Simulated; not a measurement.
# Ti3C2: from a guess to a relaxed structure, part 3 of 4

Aim: relax a trial structure of Ti3C2 and see where it ends.

DFT PBE, scalar-relativistic, plane waves, PAW. The steps go on from the part before.

## 4. Coarse relaxation, continued

The end of the coarse run is made exact in the group found at a tolerance of 0.06 Å and reduced to its primitive cell.

input.yaml

```yaml
crystal:
  lattice:
    - [5.16362899, 0.0, 0.0]
    - [-2.581814495, 4.4718338811, 0.0]
    - [0.0, 0.0, 2.7253608121]
  atoms:
    - { symbol: Ti, position: [0.5, 0.5, 0.5] }
    - { symbol: Ti, position: [0.5, 0.0, 0.5] }
    - { symbol: Ti, position: [0.0, 0.5, 0.5] }
    - { symbol: C, position: [0.0, 0.0, 0.0] }
    - { symbol: C, position: [0.0, 0.0, 0.5] }
basis:
  ecutwfc: 420
kpoints:
  mp_grid: { grid: [6, 6, 6] }
hamiltonian:
  xc: pbe
scf:
  occupations: { method: gaussian, width: 0.1 }
  lower_state_search: "off"
output:
  forces: true
  stress: true
  eigenvalues: true
relax:
  adjacent_minimum: "off"
  f_tol: 0.04
  max_steps: 70
  cell: { stress_tol: 0.4 }
```

The run is started by

```console
dft run input.yaml --threads 1 --pin off --max-ram 2560MiB --backend cpu --events-out ev --progress --plain --runs-dir out
```

Standard output:

```text
Warning: RAYON_NUM_THREADS=1 ignored (pool sized by the plan → 1); use --threads N
Engine: dft, x86_64-unknown-linux-gnu
Pseudopotentials: kind: paw
Pseudopotential: Ti, paw, valence charge 12, recommended cutoff 420 eV (normal), Ti.paw
Pseudopotential: C, paw, valence charge 4, recommended cutoff 420 eV (normal), C.paw
Functional definition: PBE
  parameter kappa = 0.804
  parameter beta = 0.06672455060314922
  exchange = pbe_x(kappa = kappa, mu = beta*pi^2/3)
  correlation = pbe_c(beta = beta)
Crystal: 5 atoms, lattice volume = 62.931 Å³
Basis set: ecut = 420 eV, 1251 PW (Γ), exchange–correlation on 72×72×40 points (8 copies of the dense FFT grid, shifted against one another)
Bands: 27, of which v1, the nominal top of the filled ones, is band 22 counted from 1 (21 counted from 0)
Symmetry: 24 space group operations
Space group: P6/mmm (ITA 191), of the structure as read, at distance tolerance 4.0e-5 Å
k-points: 28 of 216
Non-local potential: Ti, projectors of the file, l = 0: 3, l = 1: 2, l = 2: 3, l = 3: 1
Non-local potential: C, projectors of the file, l = 0: 2, l = 1: 2, l = 2: 1
PAW form: soft (Blöchl's): semilocal exchange-correlation on the pseudo side does not see the compensation charge
PAW one-centre angular grid: Ti, 590 points (default); XC on 64 Gauss nodes
PAW one-centre angular grid: C, 110 points (default); XC on 64 Gauss nodes
Initial density: superposition of atomic densities (neutral atoms: chi_scale 0, normalization atom), corrected by the library's trained network
Initial wavefunctions: pseudopotential atomic-orbital guess
Functional: x = pbe(κ = 0.804, μ = 0.2195149727645171), c = pbe(β = 0.06672455060314922)
SCF iter   1: F=—  HF=-7996.371228 eV  |F-HF|=—  |Δ(HF+E_count)|=         —  Δρ=1.16e-2  dr2=1.62e-1  ethr=1.77e-3  ⟨swp⟩=4.4  Hψ=3126  notcnv=0
preconditioner: auto → Kerker (q_TF=auto, 2.570 Å⁻¹)  [metal: Δε(μ)=0.022 eV  Ē_g=6.207 eV  σ=0.100 eV  W_gap=0.12  n_scr=14 (ndim 8)  ℏωp=20.9 eV  f_vac=0.000  D(μ)=6.92/eV (n_scr^D=98)]
SCF iter   2: F=—  HF=-7996.347973 eV  |F-HF|=—  |Δ(HF+E_count)|=   2.33e-2  Δρ=6.14e-3  dr2=4.64e-2  ethr=3.69e-4  ⟨swp⟩=1.1  Hψ=982  notcnv=0
SCF iter   3: F=—  HF=-7996.340240 eV  |F-HF|=—  |Δ(HF+E_count)|=   7.73e-3  Δρ=1.42e-3  dr2=1.37e-3  ethr=1.06e-4  ⟨swp⟩=2.0  Hψ=934  notcnv=0  defer=1
SCF iter   4: F=—  HF=-7996.340069 eV  |F-HF|=—  |Δ(HF+E_count)|=   1.71e-4  Δρ=4.76e-4  dr2=1.10e-4  ethr=3.12e-6  ⟨swp⟩=2.0  Hψ=996  notcnv=0  defer=1
SCF iter   5: F=—  HF=-7996.340063 eV  |F-HF|=—  |Δ(HF+E_count)|=   6.77e-6  Δρ=9.79e-5  dr2=3.52e-6  ethr=2.50e-7  ⟨swp⟩=2.0  Hψ=976  notcnv=0  defer=1
SCF iter   6: F=—  HF=-7996.340024 eV  |F-HF|=—  |Δ(HF+E_count)|=   3.85e-5  Δρ=2.39e-5  dr2=3.09e-7  ethr=7.99e-9  ⟨swp⟩=2.1  Hψ=1063  notcnv=0  defer=1
SCF iter   7: F=-7996.340024 eV  HF=-7996.340024 eV  |F-HF|=3.43e-9  |Δ(HF+E_count)|=   5.76e-9  Δρ=5.49e-6  dr2=1.37e-8  ethr=2.27e-10  ⟨swp⟩=6.5  Hψ=3043  notcnv=0
SCF 1 converged in 7 iterations: F = -7996.340024 eV  dr2 = 1.37e-8
relax step   1: F+E_penalty+E_count = -7996.34002406 eV  Δ(F+E_penalty+E_count) = +0.000e0 eV  max|allowed force component| = 8.267e-29 eV/Å  Δτ_max = 0.0000 Å  P = +0.722 GPa  Ω = 62.931 Å³  (7 SCF iters, dr2 threshold 1.00e-7 eV, accepted)
Crystal: 5 atoms, lattice volume = 63.276 Å³
Initial density: handed on by an earlier stage of this run
Initial wavefunctions: those handed on with the density
iter 1 solved again at ethr=1.79e-6 eV; its pass at ethr=3.10e-3 eV (dr2=7.89e-4 eV) is discarded
SCF iter   1: F=—  HF=-7996.340792 eV  |F-HF|=—  |Δ(HF+E_count)|=         —  Δρ=7.63e-4  dr2=7.30e-4  ethr=1.79e-6  ⟨swp⟩=2.6  Hψ=4184  notcnv=0
preconditioner: auto → Kerker (q_TF=auto, 2.568 Å⁻¹)  [metal: Δε(μ)=0.013 eV  Ē_g=6.298 eV  σ=0.100 eV  W_gap=0.07  n_scr=14 (ndim 8)  ℏωp=20.9 eV  f_vac=0.000  D(μ)=6.93/eV (n_scr^D=98)]
SCF iter   2: F=—  HF=-7996.340696 eV  |F-HF|=—  |Δ(HF+E_count)|=   9.66e-5  Δρ=3.68e-4  dr2=2.09e-4  ethr=1.66e-6  ⟨swp⟩=1.0  Hψ=756  notcnv=0
SCF iter   3: F=—  HF=-7996.340603 eV  |F-HF|=—  |Δ(HF+E_count)|=   9.30e-5  Δρ=1.09e-4  dr2=1.32e-5  ethr=4.75e-7  ⟨swp⟩=1.6  Hψ=806  notcnv=0
SCF iter   4: F=—  HF=-7996.340600 eV  |F-HF|=—  |Δ(HF+E_count)|=   2.99e-6  Δρ=3.66e-5  dr2=7.28e-7  ethr=2.99e-8  ⟨swp⟩=2.0  Hψ=986  notcnv=0
iter 5 did not close the SCF: its close was put off for the readings that it lacked (scf_convergence_deferred on its scf_iter line)
SCF iter   5: F=-7996.340600 eV  HF=-7996.340600 eV  |F-HF|=2.28e-8  |Δ(HF+E_count)|=   5.31e-8  Δρ=1.12e-5  dr2=6.66e-8  ethr=1.66e-9  ⟨swp⟩=2.0  Hψ=976  notcnv=0
SCF iter   6: F=-7996.340600 eV  HF=-7996.340600 eV  |F-HF|=1.86e-9  |Δ(HF+E_count)|=   4.83e-9  Δρ=2.65e-6  dr2=3.70e-9  ethr=1.51e-10  ⟨swp⟩=1.9  Hψ=2455  notcnv=0
SCF 2 converged in 6 iterations: F = -7996.340600 eV  dr2 = 3.70e-9
relax step   2: F+E_penalty+E_count = -7996.34059960 eV  Δ(F+E_penalty+E_count) = -5.755e-4 eV  max|allowed force component| = 1.341e-29 eV/Å  Δτ_max = 0.0000 Å  P = +0.099 GPa  Ω = 63.276 Å³  energy of the carried Pulay correction = -4.357e-4 eV  (6 SCF iters, dr2 threshold 5.00e-7 eV, accepted)
Initial wavefunctions: pseudopotential atomic-orbital guess (no wavefunctions were taken with the density)
iter 1 solved again at ethr=3.29e-8 eV; its pass at ethr=3.10e-3 eV (dr2=1.45e-5 eV) is discarded
SCF iter   1: F=—  HF=-7996.341031 eV  |F-HF|=—  |Δ(HF+E_count)|=         —  Δρ=4.53e-5  dr2=7.90e-8  ethr=3.29e-8  ⟨swp⟩=3.7  Hψ=5080  notcnv=0
preconditioner: auto → Kerker (q_TF=auto, 2.568 Å⁻¹)  [metal: Δε(μ)=0.019 eV  Ē_g=6.293 eV  σ=0.100 eV  W_gap=0.11  n_scr=14 (ndim 8)  ℏωp=20.9 eV  f_vac=0.000  D(μ)=6.99/eV (n_scr^D=98)]
SCF iter   2: F=—  HF=-7996.340996 eV  |F-HF|=—  |Δ(HF+E_count)|=   3.46e-5  Δρ=2.32e-5  dr2=1.81e-8  ethr=1.80e-10  ⟨swp⟩=2.2  Hψ=1107  notcnv=0
iter 3 did not close the SCF: its close was put off for the readings that it lacked (scf_convergence_deferred on its scf_iter line)
SCF iter   3: F=-7996.340997 eV  HF=-7996.340997 eV  |F-HF|=2.73e-9  |Δ(HF+E_count)|=   9.76e-7  Δρ=1.58e-6  dr2=2.52e-10  ethr=4.11e-11  ⟨swp⟩=2.0  Hψ=982  notcnv=0
iter 4 did not close the SCF: its close was put off for the readings that it lacked (scf_convergence_deferred on its scf_iter line)
SCF iter   4: F=-7996.340997 eV  HF=-7996.340997 eV  |F-HF|=3.64e-12  |Δ(HF+E_count)|=   2.76e-9  Δρ=2.55e-7  dr2=2.73e-11  ethr=1.00e-12  ⟨swp⟩=2.1  Hψ=945  notcnv=0
iter 5 did not close the SCF: its close was put off for the readings that it lacked (scf_convergence_deferred on its scf_iter line)
SCF iter   5: F=-7996.340997 eV  HF=-7996.340997 eV  |F-HF|=1.82e-12  |Δ(HF+E_count)|=  5.46e-12  Δρ=5.48e-8  dr2=2.04e-12  ethr=1.00e-12  ⟨swp⟩=1.0  Hψ=756  notcnv=0
iter 6 did not close the SCF: its close was put off for the readings that it lacked (scf_convergence_deferred on its scf_iter line)
SCF iter   6: F=-7996.340997 eV  HF=-7996.340997 eV  |F-HF|=2.73e-12  |Δ(HF+E_count)|=  1.82e-12  Δρ=1.26e-8  dr2=8.75e-14  ethr=1.00e-12  ⟨swp⟩=1.0  Hψ=756  notcnv=0
SCF iter   7: F=-7996.340997 eV  HF=-7996.340997 eV  |F-HF|=1.82e-12  |Δ(HF+E_count)|=    0.00e0  Δρ=5.15e-9  dr2=1.46e-14  ethr=1.00e-12  ⟨swp⟩=1.3  Hψ=1643  notcnv=0
SCF 3 converged in 7 iterations: F = -7996.340997 eV  dr2 = 1.46e-14
relax step   3: F+E_penalty+E_count = -7996.34099732 eV  Δ(F+E_penalty+E_count) = -3.977e-4 eV  max|allowed force component| = 2.851e-29 eV/Å  Δτ_max = 0.0000 Å  P = +0.107 GPa  Ω = 63.276 Å³  stress off target by 2.20e-1 GPa  SCF on the basis re-selected at this cell (its energy is not comparable with the rows above)  (7 SCF iters)
basis re-selected at this cell: Δ(F+E_penalty+E_count) = -3.977e-4 eV, ΔP = +0.008 GPa vs the last step (what re-selecting the basis moved, of the pressure what is left beyond the Pulay correction that the steps carried, after the strain that the cell walked since its last selection, with what the two solves' SCF thresholds leave and, on support functions, any second-order correction that the steps lacked; it is no measure of the basis error at this ecutwfc). This SCF's stress stands 2.20e-1 GPa from its target on what of the cell is left free (relax.cell.stress_tol is 4.00e-1 GPa) and its largest allowed force component is 2.85e-29 eV/Å (relax.f_tol is 4.00e-2 eV/Å): within both
SCF converged after 7 iterations
Free energy (F): -7996.340997 eV
Harris-Foulkes:  -7996.340997 eV  (|F-HF|=1.82e-12)
Internal energy: -7996.306034 eV  (E = F + TS)
E sigma→0 (E₀):  -7996.323516 eV
Entropy (-TS):   -0.034964 eV (-6.993 meV/atom)
Fermi energy:    13.843341 eV
--- Per-component energies (eV) ---
  E_band       = -423.425197
  E_kinetic    = 1005.752761
  E_local      = -2665.022471  (includes V_loc(G=0)·N_el)
  E_nonlocal   = 84.569318
  E_hartree    = 1084.787067
  E_xc         = -388.437860
  E_vxc        = -485.010704  (∫ρ·V_xc dr)
  E_paw        = -3345.730053  (= ΣΔE_a)
  E_vpaw       = -533.288576  (= ΣTr[D̂ρ^β])
  E_aug_tail   = 0.000341  (compensation charges beyond the density's cutoff)
  E_ewald      = -3772.225137
  E_smearing   = -0.034964  (= −TS)
  E_closure    = 0.000000  (closes the sum)
  Σ components = -7996.340997   (vs F -7996.340997, Δ=0.00e0)
--- Forces (eV/Å), atoms counted from 1 ---
  atom   1  Ti    -0.00000000     0.00000000     0.00000000
  atom   2  Ti    -0.00000000     0.00000000     0.00000000
  atom   3  Ti     0.00000000     0.00000000     0.00000000
  atom   4  C      0.00000000     0.00000000     0.00000000
  atom   5  C     -0.00000000     0.00000000     0.00000000
  max |Σ_I F_I| component: 4.68e-29 eV/Å
--- Stress (GPa, compression-positive) ---
        0.219526       0.000000       0.000000
        0.000000       0.219526       0.000000
        0.000000       0.000000      -0.118992
  P = ⅓ Tr σ = 0.1067 GPa (1.067 kbar)
--- Band table (eV; the first three rows and the last of 28) ---
  k-point 0: bands = ["-42.7994", "-42.5698", "-42.5698", "-19.6612", "-19.4076", "-19.4076", "-18.7644", "-18.7040", "-18.5584", "-18.5584", "-18.3700", "-18.3700", "-4.4151", "3.3254", "6.0828", "6.0828", "9.1059", "11.8995", "11.8995", "12.0488", "13.3931", "13.3931", "13.5834", "15.0497", "15.2377", "15.7361", "15.7361"]
  k-point 1: bands = ["-42.7771", "-42.5493", "-42.5493", "-19.6343", "-19.3849", "-19.3849", "-18.8780", "-18.7501", "-18.7124", "-18.7124", "-18.3570", "-18.3570", "-4.0603", "2.4538", "6.5358", "6.5358", "9.7204", "12.2242", "12.2242", "12.4472", "12.9163", "13.8229", "14.1728", "14.1728", "14.5611", "14.5611", "16.3192"]
  k-point 2: bands = ["-42.7320", "-42.5080", "-42.5080", "-19.5803", "-19.3394", "-19.3394", "-19.2159", "-19.0128", "-19.0128", "-18.7213", "-18.3307", "-18.3307", "-3.0293", "0.5652", "7.8437", "7.8437", "10.9941", "11.3500", "12.4726", "12.4726", "12.7675", "12.7675", "13.4378", "14.2447", "15.9096", "15.9096", "16.0238"]
  k-point 27: bands = ["-42.5994", "-42.5994", "-42.4876", "-19.2702", "-19.2702", "-19.2128", "-19.1606", "-19.1420", "-19.1420", "-18.8236", "-18.8236", "-18.4395", "-1.3716", "-1.3493", "9.5283", "9.5283", "9.9739", "9.9739", "12.0889", "12.0889", "12.8298", "13.8748", "13.9226", "13.9226", "15.0511", "15.0511", "15.6932"]
--- Relaxed structure (2 steps of the walk, 2 accepted, 1 SCFs on fresh bases) ---
  F+E_penalty+E_count = -7996.34099732 eV   max|allowed force component| = 2.851e-29 eV/Å   (the final SCF, on the basis selected at the relaxed cell)
  cell:  # Å, volume = 63.2757 Å³
    - [5.176029523629009, -3.333593849439566e-34, -1.0417480779498644e-35]
    - [-2.5880147618145046, 4.4825730582009875, -3.087847160417844e-35]
    - [-5.4983411728650445e-36, -2.1993364691460178e-35, 2.727174380153878]
  atoms:
    - { symbol: Ti, position: [0.5, 0.5, 0.5] }
    - { symbol: Ti, position: [0.5, 8.613602363612744e-36, 0.5] }
    - { symbol: Ti, position: [1.7577388338685024e-36, 0.5, 0.5] }
    - { symbol: C, position: [-4.1412459523633594e-35, -5.742401575741832e-36, 3.217223493417518e-86] }
    - { symbol: C, position: [-4.141245952363359e-35, -5.742401575741832e-36, 0.5] }
```

Run time: 11 s. Hardware: 1 thread of Intel Xeon Platinum 8259CL at 2.50GHz (Skylake/Cascade Lake), shared host; peak memory 0.42 GiB.

Step by step:

| step | energy from step 1 (eV/cell) | largest force component (eV/Å) | pressure (GPa) | volume (Å³) |
| --- | --- | --- | --- | --- |
| 1 | 0.0000 | 0.0000 | 0.72 | 62.93 |
| 2 | -0.0006 | 0.0000 | 0.10 | 63.28 |
| 3 | -0.0010 | 0.0000 | 0.11 | 63.28 |

Step 1 is the start. Step 3 repeats the geometry before it on a plane-wave basis chosen anew for that cell, so its energy need not be comparable with the rows above.

|  | before | after | change |
| --- | --- | --- | --- |
| a (Å) | 5.164 | 5.176 | +0.2 % |
| b (Å) | 5.164 | 5.176 | +0.2 % |
| c (Å) | 2.725 | 2.727 | +0.1 % |
| volume (Å³/atom) | 12.59 | 12.66 | +0.5 % |
| shortest distance (Å) | 1.363 | 1.364 | +0.1 % |
| space group (0.01 Å) | P6/mmm | P6/mmm | same |

The run keeps the 24 symmetry operations of the start, so it could not have lowered the symmetry.

## 5. Spin check on a coarse mesh

input.yaml

```yaml
crystal:
  lattice:
    - [5.1760295236, 0.0, 0.0]
    - [-2.5880147618, 4.4825730582, 0.0]
    - [0.0, 0.0, 2.7271743802]
  atoms:
    - { symbol: Ti, position: [0.5, 0.5, 0.5], spin: 1.0 }
    - { symbol: Ti, position: [0.5, 0.0, 0.5], spin: 1.0 }
    - { symbol: Ti, position: [0.0, 0.5, 0.5], spin: 1.0 }
    - { symbol: C, position: [0.0, 0.0, 0.0] }
    - { symbol: C, position: [0.0, 0.0, 0.5] }
basis:
  ecutwfc: 420
kpoints:
  mp_grid: { grid: [6, 6, 6] }
hamiltonian:
  xc: pbe
scf:
  occupations: { method: gaussian, width: 0.1 }
  lower_state_search: "off"
output:
  forces: true
  stress: true
  eigenvalues: true
  populations: true
magnetization:
  spin_polarized: true
```

The run is started by

```console
dft run input.yaml --threads 1 --pin off --max-ram 2560MiB --backend cpu --events-out ev --progress --plain --runs-dir out
```

Standard output, cut to the lines that bear on the results:

```text
[...]
SCF converged after 19 iterations
Magnetization: 0.0000 μB (22.0000 up, 22.0000 down)
Absolute magnetization: 0.0000 μB (∫|ρ↑−ρ↓|, with the PAW one-centre terms)
Spin contamination: 0.0000 ħ² per cell (⟨S²⟩ above its minimum at these occupations)
[...]
        0.000000       0.219530       0.000000
        0.000000       0.000000      -0.119005
  P = ⅓ Tr σ = 0.1067 GPa (1.067 kbar)
--- Band table (eV; the first three rows and the last of 56) ---
[...]
--- Löwdin populations: 5 sites ---
  site symbol       q [e]    m [muB]
     0     Ti     11.7118     0.0000
     1     Ti     11.7118     0.0000
     2     Ti     11.7118     0.0000
     3      C      4.1710     0.0000
     4      C      4.3524    -0.0000
  spilling = 0.007754 (of n_electrons = 44.000000)
```

Wall time 14 s (1 thread of Intel Xeon Platinum 8259CL at 2.50GHz (Skylake/Cascade Lake), shared host); peak memory 0.44 GiB.

By site:

| atom | Löwdin electrons |
| --- | --- |
| Ti1 | 11.71 |
| Ti2 | 11.71 |
| Ti3 | 11.71 |
| C4 | 4.17 |
| C5 | 4.35 |

The Löwdin counts miss 0.34 of the 44 electrons, which the atomic orbitals do not span, so they are no charges.

The same cell is solved with trial moments on Ti. The largest site moment that stays is 0.00 μB and the cell's total 0.00 μB. The workflow keeps spin only above 0.25 μB on a site, so the next run goes without spin.

(Part 3 of 4 ends here.)
